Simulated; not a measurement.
# Ca2SiN2: a trial structure relaxed, part 4 of 4

The task: take a trial cell of Ca2SiN2 to zero force and stress.

DFT PBE, scalar-relativistic, plane waves, PAW. The steps go on from the part before.

### Step 7. Changed: xc rpbe, ecutwfc left out

input.yaml reads:

```yaml
crystal:
  lattice:
    - [1.5438173523, 0.8913233639, 8.571229323]
    - [-1.5438173523, 0.8913233639, 8.571229323]
    - [0.0, -1.7826467278, 8.571229323]
  atoms:
    - { symbol: Ca, position: [0.7693598014, 0.7693598014, 0.7693598014] }
    - { symbol: Ca, position: [0.2306401986, 0.2306401986, 0.2306401986] }
    - { symbol: Si, position: [0.0, 0.0, 0.0] }
    - { symbol: "N", position: [0.3720129757, 0.3720129757, 0.3720129757] }
    - { symbol: "N", position: [0.6279870243, 0.6279870243, 0.6279870243] }
kpoints:
  mp_grid: { grid: [12, 12, 12] }
hamiltonian:
  xc: rpbe
scf:
  occupations: { method: gaussian, width: 0.1 }
output:
  forces: true
  eigenvalues: true
  stress: true
```

Run with:

```bash
dft run input.yaml --threads 1 --pin off --max-ram 2560MiB --backend cpu --events-out ev --progress --plain --runs-dir out
```

Standard output, shortened:

```text
Warning: RAYON_NUM_THREADS=1 ignored (pool sized by the plan → 1); use --threads N
[...]
Pseudopotentials: kind: paw
Pseudopotential: Ca, paw, valence charge 10, recommended cutoff 420 eV (normal), Ca.paw
Pseudopotential: Si, paw, valence charge 4, recommended cutoff 420 eV (normal), Si.paw
Pseudopotential: N, paw, valence charge 5, recommended cutoff 420 eV (normal), N.paw
Functional definition: RPBE
[...]
Crystal: 5 atoms, lattice volume = 70.766 Å³
[...]
  atom   2  Ca    -0.00000000     0.00000000    -0.14542898
  atom   3  Si     0.00000000     0.00000000     0.00000000
  atom   4  N      0.00000000     0.00000000     0.00900502
  atom   5  N      0.00000000    -0.00000000    -0.00900502
[...]
--- Stress (GPa, compression-positive) ---
        3.074400       0.000000       0.000000
        0.000000       3.074400       0.000000
        0.000000       0.000000       2.707964
  P = ⅓ Tr σ = 2.9523 GPa (29.523 kbar)
--- Band table (eV; the first three rows and the last of 189) ---
[... band rows left out ...]
[...]
```

Wall time 40 s (1 thread of Intel Xeon at 2.50GHz (Skylake/Cascade Lake), shared host); peak memory 0.52 GiB.

| run | ending | energy change | pressure (GPa) | gap (eV) | force (eV/Å) | cycles | time |
| --- | --- | --- | --- | --- | --- | --- | --- |
| step 6 | converged | - | 0.0 | 0.00 | 0.00 | - | 4.6 min |
| variant | converged | not comparable | 3.0 | 0.00 | 0.15 | 9 | 40 s |

After a change of functional the difference of the totals has no physical meaning; the pressure goes from 0.0 to 3.0 GPa and the largest force goes from 0.00 to 0.15 eV/Å. At this fixed cell a higher pressure means that this functional prefers a larger volume than the reference.

### Step 8. What came out

This closing draws on all 4 parts. Changes of volume or cell count from the first structure of part 1.

| quantity | value |
| --- | --- |
| symmetry at the end (tolerance 0.05 Å) | space group R-3m (No. 166) |
| conventional cell | a = 3.088 Å, b = 3.088 Å, c = 25.714 Å, α = 90.00°, β = 90.00°, γ = 120.00° |
| volume | 14.15 Å³/atom |
| energy over the elements (uncorrected; H, N, O, F and Cl as molecules) | -0.36 eV/atom |
| gap on the mesh | none (metal) |

What this shows: The space group R-3m (No. 166) is kept, and the volume per atom shrinks by 12.5 % from the first guess. It lies below the elements, which doesn't yet make it stable: competing phases were not computed in this session. No finished test with a distortion of lower symmetry is shown, so the end may be a saddle point. A spin-polarised run here lost its starting moments, which speaks against magnetism, though one start doesn't rule it out. Other magnetic orders were not searched.
